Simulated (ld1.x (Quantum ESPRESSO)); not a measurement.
**How the radius of the local potential shapes a PAW potential for Ac**

Aim: generate and test one potential in full, then change the radius of the local potential and see what happens to hardness, ghosts and transferability.

Program: ld1.x (Quantum ESPRESSO) 7.5. Reference atom: LDA (PZ), scalar-relativistic, spherical and spin-unpolarised. All values are calculated.

2 further runs of the same task are left out: 2 that didn't finish.

### 1 The design

Typed settings, in words:

```json
{
 "element": "actinium (Ac, Z = 89)",
 "type": "PAW",
 "frozen core": "[Xe] 4f14 5d10",
 "valence charge": "11",
 "reference configuration": "5f0 6s2 6p6 6d1 7s1 7p0 (charge +1)",
 "partial waves": "6s (bound): rcut 2.15, rcutus 2.45 bohr; 7s (bound): rcut 2.15, rcutus 2.45 bohr; 6p (bound): rcut 3.05, rcutus 3.95 bohr; 7p (bound, empty): rcut 3.05, rcutus 3.95 bohr; 6d (bound): rcut 3.50, rcutus 4.30 bohr; 6d channel at 0.05 Ry: rcut 3.50, rcutus 4.30 bohr; 5f (bound, empty): rcut 1.60, rcutus 1.80 bohr; 5f channel at 0.6 Ry: rcut 1.60, rcutus 1.80 bohr",
 "local potential": "all-electron potential smoothed inside 4.10 bohr (lloc = -1)",
 "core correction": "Bessel-smoothed model core, default radius (core density twice the valence density)",
 "augmentation charge": "GAUSS, radius 1.50 bohr"
}
```

The outer shells as boxes (Hund's rule for the drawing; the calculation is spin-unpolarised):

```
[Xe] core
4f [↑↓][↑↓][↑↓][↑↓][↑↓][↑↓][↑↓]
5d [↑↓][↑↓][↑↓][↑↓][↑↓]
5f [  ][  ][  ][  ][  ][  ][  ]
6s [↑↓]
6p [↑↓][↑↓][↑↓]
6d [↑ ][  ][  ][  ][  ]
7s [↑ ]
7p [  ][  ][  ]
```

The nodes and maxima of the atom's own shells, from an earlier all-electron run, set the scale for the radii.

All-electron outer shells of the reference configuration (LDA (PZ), scalar-relativistic, ld1.x):

| shell | level (eV) | outermost node (bohr) | outermost maximum (bohr) |
| --- | --- | --- | --- |
| 5p | -180.99 | 0.43 | 0.75 |
| 5d | -86.06 | 0.45 | 0.86 |
| 6s | -46.67 | 0.83 | 1.45 |
| 6p | -26.05 | 0.95 | 1.75 |
| 7s | -8.93 | 1.89 | 3.57 |
| 6d | -7.64 | 1.17 | 2.58 |
| 5f | -5.81 | 0.47 | 1.25 |
| 7p | -5.29 | 2.36 | 4.65 |

### 2 Generation of the first potential

File Ac.in:

```
 &input
   title='Ac', zed=89., rel=1, dft='PZ', iswitch=3,
   config='[Rn] 5f0 6d1 7s1 7p0',
   nld=4, rlderiv=4.65, eminld=-5.0, emaxld=5.0, deld=0.02
 /
 &inputp
   pseudotype=3, lpaw=.true., tm=.true., lloc=-1, rcloc=4.10,
   nlcc=.true., new_core_ps=.true.,
   which_augfun='GAUSS', rmatch_augfun=1.50,
   file_pseudopw='Ac.UPF', file_wfcaegen='ae.wfc', file_wfcncgen='nc.wfc', file_beta='beta', file_chi='chi', file_wfcusgen='us.wfc'
 /
8
6S  1  0   2.00   0.00  2.15  2.45  0.0
7S  2  0   1.00   0.00  2.15  2.45  0.0
6P  2  1   6.00   0.00  3.05  3.95  0.0
7P  3  1   0.00   0.00  3.05  3.95  0.0
6D  3  2   1.00   0.00  3.50  4.30  0.0
6D  3  2   0.00   0.05  3.50  4.30  0.0
5F  4  3   0.00   0.00  1.60  1.80  0.0
5F  4  3   0.00   0.60  1.60  1.80  0.0
 &test
   configts(1)='5f0 6s2 6p6 6d1 7s1 7p0'
 /
```

The run is started by

```console
$ ld1.x < Ac.in > Ac.out
```

What the program wrote to Ac.out (without the banner and most projector matrices):

```text
     Program LD1 v.7.5
     --------------------------- All-electron run ----------------------------

     Ac
     scalar relativistic calculation

     atomic number is 89.00
     dft =PZ   lsd =0 sic =0 latt =0  beta=0.20 tr2=1.0E-14
     Exchange-correlation= PZ
                           (   1   1   0   0   0   0   0)
     mesh =1289 r(mesh) = 100.62127 a.u. xmin = -7.00 dx = 0.01250
     1 Ry =  13.60569312 eV, c = 137.03599908

     n l     nl                  e(Ry)          e(Ha)          e(eV)
     1 0     1S 1( 2.00)     -7868.0243     -3934.0122   -107049.9244
     2 0     2S 1( 2.00)     -1452.9408      -726.4704    -19768.2672
     2 1     2P 1( 6.00)     -1220.0769      -610.0385    -16599.9920
     3 0     3S 1( 2.00)      -362.6161      -181.3080     -4933.6429
     3 1     3P 1( 6.00)      -297.4433      -148.7217     -4046.9226
     4 0     4S 1( 2.00)       -90.3615       -45.1807     -1229.4302
     4 1     4P 1( 6.00)       -69.0512       -34.5256      -939.4899
     3 2     3D 1(10.00)      -238.0662      -119.0331     -3239.0557
     5 0     5S 1( 2.00)       -19.7538        -9.8769      -268.7639
     5 1     5P 1( 6.00)       -13.3027        -6.6514      -180.9929
     4 2     4D 1(10.00)       -46.6642       -23.3321      -634.8989
     6 0     6S 1( 2.00)        -3.4303        -1.7151       -46.6713
     5 2     5D 1(10.00)        -6.3252        -3.1626       -86.0584
     4 3     4F 1(14.00)       -22.5613       -11.2807      -306.9624
     6 1     6P 1( 6.00)        -1.9148        -0.9574       -26.0518
     5 3     5F 1( 0.00)        -0.4271        -0.2136        -5.8115
     6 2     6D 1( 1.00)        -0.5618        -0.2809        -7.6440
     7 0     7S 1( 1.00)        -0.6562        -0.3281        -8.9281
     7 1     7P 1( 0.00)        -0.3885        -0.1943        -5.2858

     final scf error:  7.7E-15 reached in  27 iterations

     Etot =  -51381.167268 Ry,  -25690.583634 Ha, -699076.394154 eV

     Ekin =   59685.980489 Ry,   29842.990244 Ha,  812069.134274 eV
     Encl = -129435.507343 Ry,  -64717.753671 Ha,-1761059.792124 eV
     Eh   =   19231.729675 Ry,    9615.864838 Ha,  261661.012185 eV
     Exc  =    -863.370090 Ry,    -431.685045 Ha,  -11746.748490 eV

     normalization and overlap integrals

     s(1S/1S) =  1.000000  <r> =   0.0143  <r2> =    0.0003  r(max) =   0.0086
     s(2S/2S) =  1.000000  <r> =   0.0602  <r2> =    0.0043  r(max) =   0.0510
     s(2P/2P) =  1.000000  <r> =   0.0556  <r2> =    0.0038  r(max) =   0.0428
     s(3S/3S) =  1.000000  <r> =   0.1553  <r2> =    0.0276  r(max) =   0.1439
     s(3P/3P) =  1.000000  <r> =   0.1588  <r2> =    0.0293  r(max) =   0.1457
     s(4S/4S) =  1.000000  <r> =   0.3378  <r2> =    0.1288  r(max) =   0.3203
     s(4P/4P) =  1.000000  <r> =   0.3628  <r2> =    0.1494  r(max) =   0.3409
     s(3D/3D) =  1.000000  <r> =   0.1443  <r2> =    0.0243  r(max) =   0.1193
     s(5S/5S) =  1.000000  <r> =   0.7135  <r2> =    0.5690  r(max) =   0.6696
     s(5P/5P) =  1.000000  <r> =   0.8045  <r2> =    0.7267  r(max) =   0.7493
     s(4D/4D) =  1.000000  <r> =   0.3775  <r2> =    0.1641  r(max) =   0.3452
     s(6S/6S) =  1.000000  <r> =   1.5955  <r2> =    2.8438  r(max) =   1.4533
     s(5D/5D) =  1.000000  <r> =   0.9610  <r2> =    1.0504  r(max) =   0.8597
     s(4F/4F) =  1.000000  <r> =   0.3788  <r2> =    0.1688  r(max) =   0.3009
     s(6P/6P) =  1.000000  <r> =   1.9676  <r2> =    4.3558  r(max) =   1.7531
     s(5F/5F) =  1.000000  <r> =   1.9236  <r2> =    4.8156  r(max) =   1.2509
     s(6D/6D) =  1.000000  <r> =   3.1890  <r2> =   11.7512  r(max) =   2.5828
     s(7S/7S) =  1.000000  <r> =   3.9745  <r2> =   17.6298  r(max) =   3.5746
     s(7P/7P) =  1.000000  <r> =   5.1915  <r2> =   30.0997  r(max) =   4.6477

     ------------------------ End of All-electron run ------------------------

     --------------------- Generating PAW atomic setup --------------------

      Generating local potential from pseudized AE potential:
      Matching radius rcloc =   4.1000

      Local pseudo, rcloc= 4.102 Estimated cut-off energy=     3.73 Ry

      Computing core charge for nlcc:

       r > 1.30 : true rho core
      Core charge pseudized with two Bessel functions
      Integrated core pseudo-charge :  24.28
      Wfc-us  6S rcutus= 2.426  Estimated cut-off energy=     9.35 Ry
      Wfc-us  7S rcutus= 2.426  Estimated cut-off energy=    18.59 Ry
      Wfc-us  6P rcutus= 3.902  Estimated cut-off energy=     5.91 Ry
      Wfc-us  7P rcutus= 3.902  Estimated cut-off energy=     4.61 Ry
      Wfc-us  6D rcutus= 4.312  Estimated cut-off energy=     6.36 Ry
      Wfc-us  6D rcutus= 4.312  Estimated cut-off energy=    11.27 Ry
      Wfc-us  5F rcutus= 1.797  Estimated cut-off energy=    48.13 Ry
      Wfc-us  5F rcutus= 1.797  Estimated cut-off energy=    53.70 Ry

     Required augmentation: GAUSS   radius:    1.500000
     Message from routine us2paw:
     GAUSS augmentation functions are ususally harder than BESSEL; use BESSEL instead unless you have discontinuity in local potential

     Estimated PAW energy = -911.036392 Ryd

     The PAW screened D coefficients
   -16.97975    -6.45199     0.00000     0.00000     0.00000     0.00000
     0.00000     0.00000
    -6.45199    -3.38410     0.00000     0.00000     0.00000     0.00000
     0.00000     0.00000
     0.00000     0.00000    -3.10532    -0.17494     0.00000     0.00000
     0.00000     0.00000
     0.00000     0.00000    -0.17494     0.02601     0.00000     0.00000
     0.00000     0.00000
     0.00000     0.00000     0.00000     0.00000    -0.99019    -1.25152
     0.00000     0.00000
     0.00000     0.00000     0.00000     0.00000    -1.25152    -2.47931
     0.00000     0.00000
     0.00000     0.00000     0.00000     0.00000     0.00000     0.00000
    -7.42072    -4.13968
     0.00000     0.00000     0.00000     0.00000     0.00000     0.00000
    -4.13968    -2.90333

     The PAW descreened D coefficients (US)
    -7.69865    -2.10684     0.00000     0.00000     0.00000     0.00000
     0.00000     0.00000
    -2.10684    -1.22463     0.00000     0.00000     0.00000     0.00000
     0.00000     0.00000
     0.00000     0.00000    -5.97234    -1.59516     0.00000     0.00000
     0.00000     0.00000
     0.00000     0.00000    -1.59516    -0.20167     0.00000     0.00000
     0.00000     0.00000
     0.00000     0.00000     0.00000     0.00000    -1.93459    -0.61012
     0.00000     0.00000
     0.00000     0.00000     0.00000     0.00000    -0.61012    -0.10337
     0.00000     0.00000
     0.00000     0.00000     0.00000     0.00000     0.00000     0.00000
    -7.54756    -4.37318
     0.00000     0.00000     0.00000     0.00000     0.00000     0.00000
    -4.37318    -3.13337

     ------------------- End of pseudopotential generation -------------------

     [... the all-electron block is printed once more ...]


     Computing logarithmic derivative in   4.67689
     Computing logarithmic derivative in   4.67689
     Computing the partial wave expansion
     R is outside the sphere for l=    0 j= 0.00
     R is outside the sphere for l=    0 j= 0.00
     R is outside the sphere for l=    1 j= 0.00
     R is outside the sphere for l=    1 j= 0.00
     R is outside the sphere for l=    2 j= 0.00
     R is outside the sphere for l=    2 j= 0.00
     R is outside the sphere for l=    3 j= 0.00
     R is outside the sphere for l=    3 j= 0.00

     ---------------------- Testing the pseudopotential ----------------------

     Ac
     scalar relativistic calculation

     atomic number is 89.00   valence charge is 11.00
     dft = SLA  PZ   NOGX NOGC   lsd =0 sic =0 latt =0  beta=0.20 tr2=1.0E-14
     mesh =1289 r(mesh) = 100.62127 xmin = -7.00 dx = 0.01250

     n l     nl             e AE (Ry)        e PS (Ry)    De AE-PS (Ry)
     4 3     5F   1( 0.00)       -0.42714       -0.42712       -0.00002
     1 0     6S   1( 2.00)       -3.43027       -3.43026       -0.00002
     2 1     6P   1( 6.00)       -1.91477       -1.91476       -0.00001
     3 2     6D   1( 1.00)       -0.56182       -0.56182       -0.00001
     2 0     7S   1( 1.00)       -0.65621       -0.65620       -0.00000
     3 1     7P   1( 0.00)       -0.38850       -0.38850       -0.00000

     eps = 1.3E-16  iter =  6

     Etot =  -51381.167268 Ry,  -25690.583634 Ha, -699076.394154 eV
     Etotps =  -911.036393 Ry,    -455.518197 Ha,  -12395.281587 eV

     Ekin =     122.672764 Ry,      61.336382 Ha,    1669.047975 eV
     Encl =    -211.946846 Ry,    -105.973423 Ha,   -2883.683739 eV
     Ehrt =      41.607846 Ry,      20.803923 Ha,     566.103579 eV
     Ecxc =    -863.370157 Ry,    -431.685078 Ha,  -11746.749402 eV
     (Ecc =     -59.055680 Ry,     -29.527840 Ha,    -803.493459 eV)

     ---------------------- End of pseudopotential test ----------------------
```

It took 3.1 s on 1 thread, shared host. (Generation and the later configuration tests together.)

Partial waves on a coarse radial grid (AE all-electron, PS pseudo):

```
r (bohr)    7p AE    7p PS
   0.215  -0.0605  -0.0007
   0.430   0.0242  -0.0025
   0.645   0.1557  -0.0046
   0.860   0.0525  -0.0057
   1.075  -0.1078  -0.0041
   1.290  -0.2183   0.0019
   1.505  -0.2567   0.0137
   1.720  -0.2353   0.0327
   1.935  -0.1737   0.0595
   2.150  -0.0897   0.0942
   2.365   0.0033   0.1361
   2.580   0.0964   0.1840
   2.795   0.1838   0.2357
   3.010   0.2622   0.2891
   3.225   0.3299   0.3413
   3.440   0.3864   0.3898
   3.655   0.4316   0.4321
   3.870   0.4663   0.4663
   4.085   0.4911   0.4911
   4.300   0.5071   0.5071
   4.515   0.5151   0.5151
   4.730   0.5163   0.5163
   4.945   0.5117   0.5117
   5.160   0.5021   0.5021
   5.375   0.4885   0.4885
   5.590   0.4718   0.4718
```

### 3 Configuration tests

File Ac.test.in:

```
 &input
   title='Ac', zed=89., rel=1, dft='PZ', iswitch=2,
   config='[Rn] 5f0 6d1 7s1 7p0'
 /
 &test
   file_pseudo='Ac.UPF', nconf=10,
   configts(1)='5f0 6s2 6p6 6d1 7s1 7p0',
   configts(2)='5f0 6s2 6p6 6d1 7s2 7p0',
   configts(3)='5f0 6s2 6p6 6d1 7s0 7p0',
   configts(4)='5f0 6s2 6p6 6d0 7s0 7p0',
   configts(5)='5f0 6s2 6p6 6d1 7s1.5 7p0',
   configts(6)='5f0 6s2 6p5 6d1 7s2 7p0',
   configts(7)='5f0 6s2 6p6 6d1 7s0 7p1',
   configts(8)='5f0 6s2 6p6 6d1 7s1 7p1',
   configts(9)='5f0 6s2 6p6 6d1 7s1 7p0', lsdts(9)=1,
   configts(10)='5f0 6s2 6p6 6d1 7s2 7p0', lsdts(10)=1
 /
```

The run is started by

```console
$ ld1.x < Ac.test.in > Ac.test.out
```

Ac.test.out, the pseudopotential blocks, each with the warnings that came before it:

```text
     ---------------------- Testing the pseudopotential ----------------------

     Ac
     scalar relativistic calculation

     atomic number is 89.00   valence charge is 11.00
     dft =SLA  PZ   NOGX NOGC   lsd =0 sic =0 latt =0  beta=0.20 tr2=1.0E-14
     mesh =1289 r(mesh) = 100.62127 xmin = -7.00 dx = 0.01250

     n l     nl             e AE (Ry)        e PS (Ry)    De AE-PS (Ry)
     4 3     5F   1( 0.00)       -0.42714       -0.42712       -0.00002
     1 0     6S   1( 2.00)       -3.43027       -3.43026       -0.00002
     2 1     6P   1( 6.00)       -1.91477       -1.91476       -0.00001
     3 2     6D   1( 1.00)       -0.56182       -0.56182       -0.00001
     2 0     7S   1( 1.00)       -0.65621       -0.65620       -0.00000
     3 1     7P   1( 0.00)       -0.38850       -0.38850       -0.00000

     eps = 4.8E-16  iter =  6

     Etot =  -51381.167268 Ry,  -25690.583634 Ha, -699076.394155 eV
     Etotps =  -911.036393 Ry,    -455.518197 Ha,  -12395.281589 eV

     Ekin =     122.672764 Ry,      61.336382 Ha,    1669.047976 eV
     Encl =    -211.946846 Ry,    -105.973423 Ha,   -2883.683742 eV
     Ehrt =      41.607846 Ry,      20.803923 Ha,     566.103579 eV
     Ecxc =    -863.370157 Ry,    -431.685078 Ha,  -11746.749402 eV
     (Ecc =     -59.055680 Ry,     -29.527840 Ha,    -803.493459 eV)

     ---------------------- End of pseudopotential test ----------------------

     ---------------------- Testing the pseudopotential ----------------------

     Ac
     [...]
     n l     nl             e AE (Ry)        e PS (Ry)    De AE-PS (Ry)
     4 3     5F   1( 0.00)       -0.00852       -0.00788       -0.00063
     1 0     6S   1( 2.00)       -3.00040       -3.00016       -0.00025
     2 1     6P   1( 6.00)       -1.48823       -1.48738       -0.00086
     3 2     6D   1( 1.00)       -0.17477       -0.17442       -0.00034
     2 0     7S   1( 2.00)       -0.30063       -0.30052       -0.00011
     3 1     7P   1( 0.00)       -0.09202       -0.09191       -0.00010

     eps = 1.9E-15  iter = 14

     Etot =  -51381.641982 Ry,  -25690.820991 Ha, -699082.852966 eV
     Etotps =  -911.511171 Ry,    -455.755585 Ha,  -12401.741266 eV
     dEtot_ae =      -0.474714 Ry
     dEtot_ps =      -0.474778 Ry,   Delta E=       0.000064 Ry

     [...]
     ---------------------- End of pseudopotential test ----------------------

     Warning: n=1, l=0 expected 0 nodes, found 1
     ---------------------- Testing the pseudopotential ----------------------

     Ac
     [...]
     n l     nl             e AE (Ry)        e PS (Ry)    De AE-PS (Ry)
     4 3     5F   1( 0.00)       -0.90958       -0.91015        0.00057
     1 0     6S   1( 2.00)       -3.92528       -3.92530        0.00002
     2 1     6P   1( 6.00)       -2.40249       -2.40322        0.00074
     3 2     6D   1( 1.00)       -0.99674       -0.99688        0.00014
     2 0     7S   1( 0.00)       -1.04042       -1.04024       -0.00018
     3 1     7P   1( 0.00)       -0.71172       -0.71157       -0.00015

     eps = 7.5E-16  iter = 12

     Etot =  -51380.320055 Ry,  -25690.160028 Ha, -699064.867234 eV
     Etotps =  -910.188998 Ry,    -455.094499 Ha,  -12383.752184 eV
     dEtot_ae =       0.847213 Ry
     dEtot_ps =       0.847396 Ry,   Delta E=      -0.000183 Ry

     [...]
     ---------------------- End of pseudopotential test ----------------------

     Warning: n=2, l=1 expected 0 nodes, found 1
     ---------------------- Testing the pseudopotential ----------------------

     Ac
     [...]
     n l     nl             e AE (Ry)        e PS (Ry)    De AE-PS (Ry)
     4 3     5F   1( 0.00)       -1.55749       -1.56223        0.00475
     1 0     6S   1( 2.00)       -4.59392       -4.59789        0.00397
     2 1     6P   1( 6.00)       -3.04722       -3.05023        0.00300
     3 2     6D   1( 0.00)       -1.54969       -1.55066        0.00097
     2 0     7S   1( 0.00)       -1.50540       -1.50466       -0.00074
     3 1     7P   1( 0.00)       -1.10057       -1.09823       -0.00234

     eps = 4.4E-16  iter =  9

     Etot =  -51379.051207 Ry,  -25689.525604 Ha, -699047.603674 eV
     Etotps =  -908.919711 Ry,    -454.459855 Ha,  -12366.482660 eV
     dEtot_ae =       2.116061 Ry
     dEtot_ps =       2.116682 Ry,   Delta E=      -0.000621 Ry

     [...]
     ---------------------- End of pseudopotential test ----------------------

     ---------------------- Testing the pseudopotential ----------------------

     Ac
     [...]
     n l     nl             e AE (Ry)        e PS (Ry)    De AE-PS (Ry)
     4 3     5F   1( 0.00)       -0.20836       -0.20798       -0.00038
     1 0     6S   1( 2.00)       -3.20584       -3.20567       -0.00018
     2 1     6P   1( 6.00)       -1.69247       -1.69200       -0.00047
     3 2     6D   1( 1.00)       -0.36082       -0.36062       -0.00019
     2 0     7S   1( 1.50)       -0.47304       -0.47298       -0.00006
     3 1     7P   1( 0.00)       -0.23441       -0.23434       -0.00007

     eps = 6.2E-15  iter = 14

     Etot =  -51381.449134 Ry,  -25690.724567 Ha, -699080.229131 eV
     Etotps =  -911.318313 Ry,    -455.659157 Ha,  -12399.117309 eV
     dEtot_ae =      -0.281866 Ry
     dEtot_ps =      -0.281920 Ry,   Delta E=       0.000055 Ry

     [...]
     ---------------------- End of pseudopotential test ----------------------

     ---------------------- Testing the pseudopotential ----------------------

     Ac
     [...]
     n l     nl             e AE (Ry)        e PS (Ry)    De AE-PS (Ry)
     4 3     5F   1( 0.00)       -0.66085       -0.66218        0.00133
     1 0     6S   1( 2.00)       -3.68642       -3.69864        0.01223  !
     2 1     6P   1( 5.00)       -2.13146       -2.12098       -0.01048  !
     3 2     6D   1( 1.00)       -0.68725       -0.68526       -0.00199
     2 0     7S   1( 2.00)       -0.73731       -0.73831        0.00100
     3 1     7P   1( 0.00)       -0.43693       -0.43519       -0.00174

     eps = 1.0E-15  iter = 13

     Etot =  -51379.842253 Ry,  -25689.921126 Ha, -699058.366398 eV
     Etotps =  -909.714194 Ry,    -454.857097 Ha,  -12377.292159 eV
     dEtot_ae =       1.325016 Ry
     dEtot_ps =       1.322199 Ry,   Delta E=       0.002817 Ry

     [...]
     ---------------------- End of pseudopotential test ----------------------

     ---------------------- Testing the pseudopotential ----------------------

     Ac
     [...]
     n l     nl             e AE (Ry)        e PS (Ry)    De AE-PS (Ry)
     4 3     5F   1( 0.00)       -0.51362       -0.51423        0.00062
     1 0     6S   1( 2.00)       -3.52282       -3.52265       -0.00017
     2 1     6P   1( 6.00)       -2.00346       -2.00457        0.00111
     3 2     6D   1( 1.00)       -0.62920       -0.62951        0.00031
     2 0     7S   1( 0.00)       -0.70981       -0.70975       -0.00006
     3 1     7P   1( 1.00)       -0.43664       -0.43671        0.00007

     eps = 3.4E-15  iter = 11

     Etot =  -51380.897461 Ry,  -25690.448731 Ha, -699072.723244 eV
     Etotps =  -910.766653 Ry,    -455.383327 Ha,  -12391.611588 eV
     dEtot_ae =       0.269807 Ry
     dEtot_ps =       0.269740 Ry,   Delta E=       0.000067 Ry

     [...]
     ---------------------- End of pseudopotential test ----------------------
```

3 tests gave no usable energy difference (5f0 6s2 6p6 6d1 7s1 7p1); the test run stopped with "negative rho".

Energies count from the reference configuration 5f0 6s2 6p6 6d1 7s1 7p0; the error is all-electron less pseudo. A star marks tests that logged a warning.

```csv
valence configuration,charge,ΔE all-electron (eV),error AE − PS (meV)
5f0 6s2 6p6 6d1 7s2 7p0,0,-6.459,+0.9
5f0 6s2 6p6 6d1 7s0 7p0 *,+2,11.527,-2.5
5f0 6s2 6p6 6d0 7s0 7p0 *,+3,28.790,-8.4
5f0 6s2 6p6 6d1 7s1.5 7p0,+0.5,-3.835,+0.7
5f0 6s2 6p5 6d1 7s2 7p0,+1,18.028,+38
5f0 6s2 6p6 6d1 7s0 7p1,+1,3.671,+0.9
```

(Part 1 of 2 ends here.)
